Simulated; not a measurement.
# Ba2C3: one candidate structure, part 2 of 4

Aim: relax Ba2C3 from this start, A-type sesquioxide type (P-3m1, No. 164), and see where it ends.

DFT PBE, scalar-relativistic, plane waves, PAW. The steps go on from the part before.

**3. Coarse relaxation (candidate A)**

File input.yaml:

```yaml
crystal:
  lattice:
    - [4.1435317656, 0.0, 0.0]
    - [-2.0717658828, 3.5884037704, 0.0]
    - [0.0, 0.0, 6.4466623663]
  atoms:
    - { symbol: Ba, position: [0.3333333333, 0.6666666667, 0.245] }
    - { symbol: Ba, position: [0.6666666667, 0.3333333333, 0.755] }
    - { symbol: C, position: [0.0, 0.0, 0.0], spin: 1.56 }
    - { symbol: C, position: [0.3333333333, 0.6666666667, 0.645], spin: -1.05 }
    - { symbol: C, position: [0.6666666667, 0.3333333333, 0.355], spin: -1.05 }
basis:
  ecutwfc: 420
kpoints:
  mp_grid: { grid: [6, 6, 4] }
hamiltonian:
  xc: pbe
scf:
  occupations: { method: gaussian, width: 0.1 }
  lower_state_search: "off"
output:
  forces: true
  stress: true
  eigenvalues: true
  populations: true
magnetization:
  spin_polarized: true
relax:
  adjacent_minimum: "off"
  f_tol: 0.04
  max_steps: 70
  cell: { stress_tol: 0.4 }
```

The run is started by

```sh
> dft run input.yaml --threads 1 --pin off --max-ram 2560MiB --backend cpu --events-out ev --progress --plain --runs-dir out
```

Standard output:

```text
Warning: RAYON_NUM_THREADS=1 ignored (pool sized by the plan → 1); use --threads N
Engine: dft, aarch64-unknown-linux-gnu
Pseudopotentials: kind: paw
Pseudopotential: Ba, paw, valence charge 10, recommended cutoff 420 eV (normal), Ba.paw
Pseudopotential: C, paw, valence charge 4, recommended cutoff 420 eV (normal), C.paw
Functional definition: PBE
  parameter kappa = 0.804
  parameter beta = 0.06672455060314922
  exchange = pbe_x(kappa = kappa, mu = beta*pi^2/3)
  correlation = pbe_c(beta = beta)
Crystal: 5 atoms, lattice volume = 95.853 Å³
Basis set: ecut = 420 eV, 1833 PW (Γ), exchange–correlation on 60×60×90 points (8 copies of the dense FFT grid, shifted against one another)
Bands: 23, of which v1, the nominal top of the filled ones, is band 16 counted from 1 (15 counted from 0)
Symmetry: 12 space group operations
Space group: P-3m1 (ITA 164), of the structure as read, at distance tolerance 4.6e-5 Å
Magnetic group: BNS 164.85 (UNI 1315), of the structure as read, at distance tolerance 4.6e-5 Å
k-points: 24 of 144
Non-local potential: Ba, projectors of the file, l = 0: 3, l = 1: 2, l = 2: 2, l = 3: 2
Non-local potential: C, projectors of the file, l = 0: 2, l = 1: 2, l = 2: 1
PAW form: soft (Blöchl's): semilocal exchange-correlation on the pseudo side does not see the compensation charge
PAW one-centre angular grid: Ba, 194 points (default); XC on 64 Gauss nodes
PAW one-centre angular grid: C, 110 points (default); XC on 64 Gauss nodes
Initial density: superposition of atomic densities (chi_scale 0.1, normalization cell, long waves kept (reshape's long-wave potential 0.02 eV rms))
Starting moments: Σ|m| = 3.66 μB on 3 of 5 sites
Initial wavefunctions: pseudopotential atomic-orbital guess
Functional: x = pbe(κ = 0.804, μ = 0.2195149727645171), c = pbe(β = 0.06672455060314922)
SCF iter   1: F=—  HF=-12640.053344 eV  |F-HF|=—  |Δ(HF+E_count)|=         —  Δρ=2.49e-2 (↑2.49e-2 ↓2.18e-2)  dr2=4.85e0  dr2_m=5.47e-2  M=-0.885 μB ∫|m|=3.613 μB  β_m=0.30  ethr=3.10e-3  ⟨swp⟩=7.9  Hψ=6480  notcnv=0
preconditioner: auto → Kerker (q_TF=auto, 2.272 Å⁻¹)  [metal: Δε(μ)=0.047 eV  Ē_g=9.970 eV  σ=0.100 eV  W_gap=0.25  n_scr=22 (ndim 8)  ℏωp=20.1 eV  f_vac=0.000  D(μ)=3.27/eV (n_scr^D=22)]
spin=Collinear: Kerker preconditioning applied to the charge; magnetization (m = ρ↑ − ρ↓) channel mixes plain (no charge-response kernel on spin).
SCF iter   2: F=—  HF=-12639.660680 eV  |F-HF|=—  |Δ(HF+E_count)|=   3.93e-1  Δρ=9.20e-3 (↑8.91e-3 ↓9.20e-3)  dr2=4.35e-1  dr2_m=1.35e-2  M=-0.744 μB ∫|m|=3.742 μB  β_m=1.00  ethr=3.10e-3  ⟨swp⟩=2.6  Hψ=1918  notcnv=0  defer=88
SCF iter   3: F=—  HF=-12639.644821 eV  |F-HF|=—  |Δ(HF+E_count)|=   1.59e-2  Δρ=6.82e-3 (↑6.72e-3 ↓6.82e-3)  dr2=3.00e-1  dr2_m=2.22e-3  M=-0.792 μB ∫|m|=3.861 μB  β_m=1.00  ethr=1.36e-3  ⟨swp⟩=2.0  Hψ=1324  notcnv=0  defer=84
SCF iter   4: F=—  HF=-12639.609295 eV  |F-HF|=—  |Δ(HF+E_count)|=   3.55e-2  Δρ=3.08e-3 (↑2.69e-3 ↓3.08e-3)  dr2=2.95e-2  dr2_m=2.81e-3  M=-0.818 μB ∫|m|=3.992 μB  β_m=1.00  ethr=9.39e-4  ⟨swp⟩=3.2  Hψ=1961  notcnv=0  defer=84
SCF iter   5: F=—  HF=-12639.615938 eV  |F-HF|=—  |Δ(HF+E_count)|=   6.64e-3  Δρ=1.88e-3 (↑1.44e-3 ↓1.88e-3)  dr2=9.03e-3  dr2_m=9.00e-4  M=-0.842 μB ∫|m|=4.064 μB  β_m=1.00  ethr=9.22e-5  ⟨swp⟩=2.5  Hψ=1519  notcnv=0  defer=82
SCF iter   6: F=—  HF=-12639.623317 eV  |F-HF|=—  |Δ(HF+E_count)|=   7.38e-3  Δρ=8.73e-4 (↑8.73e-4 ↓7.57e-4)  dr2=2.37e-3  dr2_m=1.53e-4  M=-0.855 μB ∫|m|=4.103 μB  β_m=1.00  ethr=2.82e-5  ⟨swp⟩=2.2  Hψ=1656  notcnv=0  defer=79
SCF iter   7: F=—  HF=-12639.627093 eV  |F-HF|=—  |Δ(HF+E_count)|=   3.78e-3  Δρ=6.21e-4 (↑4.44e-4 ↓6.21e-4)  dr2=3.21e-4  dr2_m=1.81e-4  M=-0.870 μB ∫|m|=4.141 μB  β_m=0.30  ethr=7.41e-6  ⟨swp⟩=2.2  Hψ=1605  notcnv=0  defer=78
Mixer restart at iter 7: flushing history
spin-set hold released at iteration 7 (site moments contracting): the magnetisation degrees of freedom join the quasi-Newton model from the next iteration; the mixer history was flushed
SCF iter   8: F=—  HF=-12639.628602 eV  |F-HF|=—  |Δ(HF+E_count)|=   1.51e-3  Δρ=5.32e-4 (↑4.35e-4 ↓5.32e-4)  dr2=2.10e-4  dr2_m=1.64e-4  M=-0.874 μB ∫|m|=4.152 μB  β_m=0.65  ethr=1.00e-6  ⟨swp⟩=1.3  Hψ=1122  notcnv=0  defer=78
SCF iter   9: F=—  HF=-12639.630437 eV  |F-HF|=—  |Δ(HF+E_count)|=   1.84e-3  Δρ=4.59e-4 (↑2.11e-4 ↓4.59e-4)  dr2=1.60e-4  dr2_m=9.52e-5  M=-0.893 μB ∫|m|=4.197 μB  β_m=0.82  ethr=6.56e-7  ⟨swp⟩=2.0  Hψ=1718  notcnv=0  defer=78
SCF iter  10: F=—  HF=-12639.630538 eV  |F-HF|=—  |Δ(HF+E_count)|=   1.00e-4  Δρ=2.79e-4 (↑2.79e-4 ↓2.08e-4)  dr2=3.77e-5  dr2_m=4.96e-5  M=-0.899 μB ∫|m|=4.211 μB  β_m=0.91  ethr=4.99e-7  ⟨swp⟩=1.5  Hψ=1327  notcnv=0  defer=77
SCF iter  11: F=—  HF=-12639.630661 eV  |F-HF|=—  |Δ(HF+E_count)|=   1.23e-4  Δρ=8.37e-5 (↑6.06e-5 ↓8.37e-5)  dr2=2.28e-6  dr2_m=4.44e-6  M=-0.915 μB ∫|m|=4.246 μB  β_m=0.96  ethr=1.18e-7  ⟨swp⟩=2.0  Hψ=1769  notcnv=0  defer=77
SCF iter  12: F=—  HF=-12639.630672 eV  |F-HF|=—  |Δ(HF+E_count)|=   1.16e-5  Δρ=3.54e-5 (↑1.70e-5 ↓3.54e-5)  dr2=2.14e-6  dr2_m=5.43e-7  M=-0.920 μB ∫|m|=4.255 μB  β_m=0.98  ethr=7.13e-9  ⟨swp⟩=2.3  Hψ=1800  notcnv=0  defer=76
SCF iter  13: F=—  HF=-12639.630674 eV  |F-HF|=—  |Δ(HF+E_count)|=   1.30e-6  Δρ=7.43e-6 (↑7.43e-6 ↓6.91e-6)  dr2=5.30e-7  dr2_m=1.40e-8  M=-0.922 μB ∫|m|=4.259 μB  β_m=0.98  ethr=6.68e-9  ⟨swp⟩=2.0  Hψ=1568  notcnv=0  defer=76
SCF iter  14: F=-12639.630674 eV  HF=-12639.630674 eV  |F-HF|=1.32e-8  |Δ(HF+E_count)|=   3.21e-9  Δρ=3.47e-6 (↑1.39e-6 ↓3.47e-6)  dr2=2.74e-8  dr2_m=3.78e-9  M=-0.922 μB ∫|m|=4.259 μB  ethr=3.13e-10  ⟨swp⟩=8.8  Hψ=5701  notcnv=0
SCF 1 converged in 14 iterations: F = -12639.630674 eV  dr2 = 2.74e-8
relax step   1: F+E_penalty+E_count = -12639.63067376 eV  Δ(F+E_penalty+E_count) = +0.000e0 eV  max|allowed force component| = 1.668e0 eV/Å  Δτ_max = 0.0000 Å  P = +14.270 GPa  Ω = 95.853 Å³  (14 SCF iters, dr2 threshold 1.00e-7 eV, accepted)
[... from here on, the SCF cycles and remarks between the steps are left out ...]
relax step   2: F+E_penalty+E_count = -12640.63222430 eV  Δ(F+E_penalty+E_count) = -1.002e0 eV  max|allowed force component| = 3.291e-1 eV/Å  Δτ_max = 0.1566 Å  P = +5.934 GPa  Ω = 108.310 Å³  energy of the carried Pulay correction = -1.079e-2 eV  (11 SCF iters, dr2 threshold 5.00e-7 eV, accepted)
relax step   3: F+E_penalty+E_count = -12641.03893561 eV  Δ(F+E_penalty+E_count) = -4.067e-1 eV  max|allowed force component| = 3.865e-1 eV/Å  Δτ_max = 0.1088 Å  P = +1.279 GPa  Ω = 119.617 Å³  energy of the carried Pulay correction = -1.952e-2 eV  (10 SCF iters, dr2 threshold 5.00e-7 eV, accepted)
relax step   4: F+E_penalty+E_count = -12641.26599554 eV  Δ(F+E_penalty+E_count) = -2.271e-1 eV  max|allowed force component| = 3.207e-1 eV/Å  Δτ_max = 0.1949 Å  P = -0.750 GPa  Ω = 123.842 Å³  energy of the carried Pulay correction = -2.255e-2 eV  (9 SCF iters, dr2 threshold 5.00e-7 eV, accepted)
relax step   5: F+E_penalty+E_count = -12641.38908437 eV  Δ(F+E_penalty+E_count) = -1.231e-1 eV  max|allowed force component| = 2.221e-1 eV/Å  Δτ_max = 0.1935 Å  P = -0.772 GPa  Ω = 122.641 Å³  energy of the carried Pulay correction = -2.170e-2 eV  (11 SCF iters, dr2 threshold 5.00e-7 eV, accepted)
relax step   6: F+E_penalty+E_count = -12641.42789191 eV  Δ(F+E_penalty+E_count) = -3.881e-2 eV  max|allowed force component| = 9.080e-2 eV/Å  Δτ_max = 0.0995 Å  P = +0.201 GPa  Ω = 119.927 Å³  energy of the carried Pulay correction = -1.974e-2 eV  (11 SCF iters, dr2 threshold 5.00e-7 eV, accepted)
relax step   7: F+E_penalty+E_count = -12641.44633994 eV  Δ(F+E_penalty+E_count) = -1.845e-2 eV  max|allowed force component| = 1.760e-1 eV/Å  Δτ_max = 0.1262 Å  P = +0.229 GPa  Ω = 119.029 Å³  energy of the carried Pulay correction = -1.909e-2 eV  (8 SCF iters, dr2 threshold 5.00e-7 eV, accepted)
relax step   8: F+E_penalty+E_count = -12641.45823159 eV  Δ(F+E_penalty+E_count) = -1.189e-2 eV  max|allowed force component| = 8.525e-2 eV/Å  Δτ_max = 0.0982 Å  P = -0.149 GPa  Ω = 118.811 Å³  energy of the carried Pulay correction = -1.892e-2 eV  (9 SCF iters, dr2 threshold 5.00e-7 eV, accepted)
relax step   9: F+E_penalty+E_count = -12641.46796176 eV  Δ(F+E_penalty+E_count) = -9.730e-3 eV  max|allowed force component| = 8.847e-3 eV/Å  Δτ_max = 0.1042 Å  P = -0.348 GPa  Ω = 117.813 Å³  energy of the carried Pulay correction = -1.819e-2 eV  (10 SCF iters, dr2 threshold 4.54e-7 eV, accepted)
relax step  10: F+E_penalty+E_count = -12641.47604077 eV  Δ(F+E_penalty+E_count) = -8.079e-3 eV  max|allowed force component| = 5.912e-2 eV/Å  Δτ_max = 0.1466 Å  P = -0.369 GPa  Ω = 115.347 Å³  energy of the carried Pulay correction = -1.633e-2 eV  (11 SCF iters, accepted)
relax step  11: F+E_penalty+E_count = -12641.47139583 eV  Δ(F+E_penalty+E_count) = +4.645e-3 eV  max|allowed force component| = 1.692e-1 eV/Å  Δτ_max = 0.1906 Å  P = -0.225 GPa  Ω = 110.437 Å³  energy of the carried Pulay correction = -1.251e-2 eV  (11 SCF iters, dr2 threshold 5.00e-7 eV, rejected (line search))
relax step  12: F+E_penalty+E_count = -12641.48371456 eV  Δ(F+E_penalty+E_count) = -7.674e-3 eV  max|allowed force component| = 6.891e-2 eV/Å  Δτ_max = 0.0586 Å  P = +0.391 GPa  Ω = 112.729 Å³  energy of the carried Pulay correction = -1.431e-2 eV  (12 SCF iters, accepted)
relax step  13: F+E_penalty+E_count = -12641.48551056 eV  Δ(F+E_penalty+E_count) = -1.796e-3 eV  max|allowed force component| = 4.198e-2 eV/Å  Δτ_max = 0.0610 Å  P = +0.125 GPa  Ω = 112.645 Å³  energy of the carried Pulay correction = -1.425e-2 eV  (8 SCF iters, dr2 threshold 5.00e-7 eV, accepted)
relax step  14: F+E_penalty+E_count = -12641.48552572 eV  Δ(F+E_penalty+E_count) = -1.516e-5 eV  max|allowed force component| = 2.122e-2 eV/Å  Δτ_max = 0.0498 Å  P = -0.109 GPa  Ω = 113.644 Å³  energy of the carried Pulay correction = -1.502e-2 eV  (8 SCF iters, dr2 threshold 1.10e-7 eV, accepted)
relax step  15: F+E_penalty+E_count = -12641.52757951 eV  Δ(F+E_penalty+E_count) = -4.205e-2 eV  max|allowed force component| = 2.118e-2 eV/Å  Δτ_max = 0.0000 Å  P = +0.317 GPa  Ω = 113.644 Å³  stress off target by 4.37e-1 GPa  SCF on the basis re-selected at this cell (its energy is not comparable with the rows above)  (7 SCF iters)
relax step  16: F+E_penalty+E_count = -12641.53214143 eV  Δ(F+E_penalty+E_count) = -4.562e-3 eV  max|allowed force component| = 3.982e-2 eV/Å  Δτ_max = 0.0724 Å  P = +0.175 GPa  Ω = 115.531 Å³  energy of the carried Pulay correction = -1.635e-3 eV  (8 SCF iters, dr2 threshold 4.78e-7 eV, accepted)
relax step  17: F+E_penalty+E_count = -12641.53583082 eV  Δ(F+E_penalty+E_count) = -3.689e-3 eV  max|allowed force component| = 6.356e-2 eV/Å  Δτ_max = 0.0917 Å  P = -0.054 GPa  Ω = 117.430 Å³  energy of the carried Pulay correction = -3.463e-3 eV  (13 SCF iters, accepted)
relax step  18: F+E_penalty+E_count = -12641.53311593 eV  Δ(F+E_penalty+E_count) = +2.715e-3 eV  max|allowed force component| = 5.224e-2 eV/Å  Δτ_max = 0.1961 Å  P = -0.346 GPa  Ω = 122.218 Å³  energy of the carried Pulay correction = -8.985e-3 eV  (10 SCF iters, dr2 threshold 2.52e-7 eV, accepted)
relax step  19: F+E_penalty+E_count = -12641.47834380 eV  Δ(F+E_penalty+E_count) = +5.477e-2 eV  max|allowed force component| = 5.239e-1 eV/Å  Δτ_max = 0.1480 Å  P = +0.974 GPa  Ω = 121.645 Å³  energy of the carried Pulay correction = -8.291e-3 eV  (11 SCF iters, dr2 threshold 5.00e-7 eV, rejected (line search))
relax step  20: F+E_penalty+E_count = -12641.54161731 eV  Δ(F+E_penalty+E_count) = -8.501e-3 eV  max|allowed force component| = 4.256e-2 eV/Å  Δτ_max = 0.0174 Å  P = +0.549 GPa  Ω = 119.048 Å³  energy of the carried Pulay correction = -5.171e-3 eV  (11 SCF iters, accepted)
relax step  21: F+E_penalty+E_count = -12641.53814008 eV  Δ(F+E_penalty+E_count) = +3.477e-3 eV  max|allowed force component| = 1.029e-1 eV/Å  Δτ_max = 0.0992 Å  P = -0.459 GPa  Ω = 121.382 Å³  energy of the carried Pulay correction = -7.939e-3 eV  (8 SCF iters, dr2 threshold 5.00e-7 eV, rejected (line search))
relax step  22: F+E_penalty+E_count = -12641.54291739 eV  Δ(F+E_penalty+E_count) = -1.300e-3 eV  max|allowed force component| = 9.143e-3 eV/Å  Δτ_max = 0.0259 Å  P = -0.095 GPa  Ω = 121.421 Å³  energy of the carried Pulay correction = -7.979e-3 eV  (10 SCF iters, accepted)
relax step  23: F+E_penalty+E_count = -12641.55353482 eV  Δ(F+E_penalty+E_count) = -1.062e-2 eV  max|allowed force component| = 9.005e-3 eV/Å  Δτ_max = 0.0000 Å  P = -0.075 GPa  Ω = 121.421 Å³  stress off target by 1.88e-1 GPa  SCF on the basis re-selected at this cell (its energy is not comparable with the rows above)  (6 SCF iters)
basis re-selected at this cell: Δ(F+E_penalty+E_count) = -1.062e-2 eV, ΔP = +0.020 GPa vs the last step (what re-selecting the basis moved, of the pressure what is left beyond the Pulay correction that the steps carried, after the strain that the cell walked since its last selection, with what the two solves' SCF thresholds leave and, on support functions, any second-order correction that the steps lacked; it is no measure of the basis error at this ecutwfc). This SCF's stress stands 1.88e-1 GPa from its target on what of the cell is left free (relax.cell.stress_tol is 4.00e-1 GPa) and its largest allowed force component is 9.01e-3 eV/Å (relax.f_tol is 4.00e-2 eV/Å): within both. The SCF that opened basis_selection 3 on the relax_step rows held site moments apart from the step before it or from the last such SCF, and the relaxation stands in the state that it held: that need not be the state that the run set out in. Its row bears moments_apart
SCF converged after 6 iterations
Magnetization: -2.0000 μB (15.0000 up, 17.0000 down)
Absolute magnetization: 5.1833 μB (∫|ρ↑−ρ↓|, with the PAW one-centre terms)
Spin contamination: 1.2107 ħ² per cell (⟨S²⟩ above its minimum at these occupations)
Per-site moments (μB) at R_I (Å): [(-0.08579036177695248, 1.1389926765926948), (-0.0857903617769527, 1.1389926765926948), (1.4328166192668752, 1.2789639219742928), (-1.3751443863818664, 1.1389926765926948), (-1.3751443863818666, 1.1389926765926948)]
Free energy (F): -12641.553535 eV
Harris-Foulkes:  -12641.553535 eV  (|F-HF|=3.33e-10)
Internal energy: -12641.538834 eV  (E = F + TS)
E sigma→0 (E₀):  -12641.546184 eV
Entropy (-TS):   -0.014701 eV (-2.940 meV/atom)
Fermi energy:    6.802851 eV
--- Per-component energies (eV) ---
  E_band       = -98.817981
  E_kinetic    = 577.309255
  E_local      = -900.369947  (includes V_loc(G=0)·N_el)
  E_nonlocal   = 199.247912
  E_hartree    = 276.516349
  E_xc         = -474.135303
  E_vxc        = -441.385998  (∫ρ·V_xc dr)
  E_paw        = -10745.434619  (= ΣΔE_a)
  E_vpaw       = -86.651738  (= ΣTr[D̂ρ^β])
  E_aug_tail   = 0.000006  (compensation charges beyond the density's cutoff)
  E_ewald      = -1574.672488
  E_smearing   = -0.014701  (= −TS)
  E_closure    = -0.000000  (closes the sum)
  Σ components = -12641.553535   (vs F -12641.553535, Δ=0.00e0)
--- Forces (eV/Å), atoms counted from 1 ---
  atom   1  Ba     0.00000000     0.00000000     0.00900515
  atom   2  Ba    -0.00000000    -0.00000000    -0.00900515
  atom   3  C      0.00000000     0.00000000     0.00000000
  atom   4  C      0.00000000    -0.00000000    -0.00226880
  atom   5  C      0.00000000     0.00000000     0.00226880
  max |Σ_I F_I| component: 4.16e-17 eV/Å
--- Stress (GPa, compression-positive) ---
       -0.018221       0.000000       0.000000
       -0.000000      -0.018221       0.000000
        0.000000       0.000000      -0.187954
  P = ⅓ Tr σ = -0.0748 GPa (-0.748 kbar)
--- Band table (eV; the first three rows and the last of 48) ---
  k-point 0 ↑: bands = ["-19.9606", "-19.8261", "-5.8824", "-5.2775", "-5.2775", "-5.0448", "-5.0448", "-4.8431", "-2.8204", "-0.8641", "-0.3687", "4.5900", "4.5900", "5.5436", "6.7515", "6.7515", "7.5453", "7.7983", "7.9349", "7.9349", "10.1445", "10.1445", "10.5360"]
  k-point 1 ↑: bands = ["-19.9430", "-19.8441", "-5.8102", "-5.2453", "-5.2453", "-5.0773", "-5.0773", "-5.0507", "-2.7027", "-0.7266", "-0.2578", "4.5541", "4.5541", "5.5083", "6.5943", "6.5943", "6.8166", "7.1987", "8.0692", "8.0692", "10.6753", "10.6753", "11.1872"]
  k-point 2 ↑: bands = ["-19.9128", "-19.8746", "-5.6826", "-5.2973", "-5.1851", "-5.1851", "-5.1377", "-5.1377", "-2.6043", "-0.5758", "-0.1422", "4.5205", "4.5205", "5.4872", "6.2272", "6.4619", "6.4619", "6.7320", "8.1855", "8.1855", "11.7375", "11.8436", "11.8436"]
  k-point 23 ↓: bands = ["-19.9460", "-19.9460", "-6.3530", "-6.3530", "-5.6953", "-5.4505", "-5.0064", "-5.0064", "-1.4259", "-1.4259", "-0.5148", "4.3526", "4.3526", "5.2110", "5.2110", "5.8780", "6.4272", "7.4021", "8.2176", "8.2176", "9.4679", "10.8382", "12.5428"]
--- Relaxed structure (21 steps of the walk, 18 accepted, 2 SCFs on fresh bases) ---
  F+E_penalty+E_count = -12641.55353482 eV   max|allowed force component| = 9.005e-3 eV/Å   (the final SCF, on the basis selected at the relaxed cell)
  cell:  # Å, volume = 121.4211 Å³
    - [4.781499559546746, -5.550826347424578e-33, 4.8408071369230233e-17]
    - [-2.390749779773373, 4.140900086751586, -2.4204035684615123e-17]
    - [7.53150958107542e-17, -1.446899960552846e-32, 6.132466183061595]
  atoms:
    - { symbol: Ba, position: [0.3333333333333333, 0.6666666666666666, 0.2395081029461398] }
    - { symbol: Ba, position: [0.6666666666666666, 0.3333333333333333, 0.7604918970538606] }
    - { symbol: C, position: [8.153443621500452e-34, -7.2276862482320795e-34, 1.0763544776565896e-19] }
    - { symbol: C, position: [0.33333333333333337, 0.6666666666666666, 0.76983328375599] }
    - { symbol: C, position: [0.6666666666666666, 0.3333333333333333, 0.23016671624400964] }
--- Löwdin populations: 5 sites ---
  site symbol       q [e]    m [muB]
     0     Ba      8.2751    -0.0427
     1     Ba      8.2751    -0.0427
     2      C      4.7081     1.7238
     3      C      5.0584    -1.7829
     4      C      5.0584    -1.7829
  spilling = 0.019524 (of n_electrons = 32.000000)
```

Wall time 4.3 min (1 thread of Arm Neoverse V1, shared host); peak memory 0.44 GiB.

The steps of the relaxation:

| step | energy from step 1 (eV/cell) | largest force component (eV/Å) | pressure (GPa) | volume (Å³) |
| --- | --- | --- | --- | --- |
| 1 | 0.0000 | 1.6676 | 14.27 | 95.85 |
| 2 | -1.0016 | 0.3291 | 5.93 | 108.31 |
| 3 | -1.4083 | 0.3865 | 1.28 | 119.62 |
| 4 | -1.6353 | 0.3207 | -0.75 | 123.84 |
| 5 | -1.7584 | 0.2221 | -0.77 | 122.64 |
| 6 | -1.7972 | 0.0908 | 0.20 | 119.93 |
| 7 | -1.8157 | 0.1760 | 0.23 | 119.03 |
| 8 | -1.8276 | 0.0853 | -0.15 | 118.81 |
| 9 | -1.8373 | 0.0088 | -0.35 | 117.81 |
| 10 | -1.8454 | 0.0591 | -0.37 | 115.35 |
| 11 | -1.8407 | 0.1692 | -0.23 | 110.44 |
| 12 | -1.8530 | 0.0689 | 0.39 | 112.73 |
| 13 | -1.8548 | 0.0420 | 0.13 | 112.64 |
| 14 | -1.8549 | 0.0212 | -0.11 | 113.64 |
| 15 | -1.8969 | 0.0212 | 0.32 | 113.64 |
| 16 | -1.9015 | 0.0398 | 0.17 | 115.53 |
| 17 | -1.9052 | 0.0636 | -0.05 | 117.43 |
| 18 | -1.9024 | 0.0522 | -0.35 | 122.22 |
| 19 | -1.8477 | 0.5239 | 0.97 | 121.64 |
| 20 | -1.9109 | 0.0426 | 0.55 | 119.05 |
| 21 | -1.9075 | 0.1029 | -0.46 | 121.38 |
| 22 | -1.9122 | 0.0091 | -0.09 | 121.42 |
| 23 | -1.9229 | 0.0090 | -0.07 | 121.42 |

Step 1 is the start. Steps 15, 23 each repeat the geometry before them on a plane-wave basis chosen anew, so the energy can jump there without any move. Steps 11, 19, 21 were tried and not accepted. The walk judges its steps with a correction for the finite basis (Pulay term) that this column leaves out, so accepted steps can climb here and lower ones be refused.

|  | before | after | change |
| --- | --- | --- | --- |
| a (Å) | 4.144 | 4.781 | +15.4 % |
| b (Å) | 4.144 | 4.781 | +15.4 % |
| c (Å) | 6.447 | 6.132 | -4.9 % |
| volume (Å³/atom) | 19.17 | 24.28 | +26.7 % |
| shortest distance (Å) | 2.495 | 2.761 | +10.7 % |
| space group (0.01 Å) | P-3m1 | P-3m1 | same |

Forces and stress were held to the start's 12 operations: a distortion of lower symmetry was not tested.

By site:

```tsv
atom	moment in the atom's sphere (μB)	Löwdin electrons
Ba1	-0.09	8.28
Ba2	-0.09	8.28
C3	1.43	4.71
C4	-1.38	5.06
C5	-1.38	5.06
```

The Löwdin counts miss 0.62 of the 32 electrons, which the atomic orbitals do not span, so they are no charges.

[end of part 2 of 4]
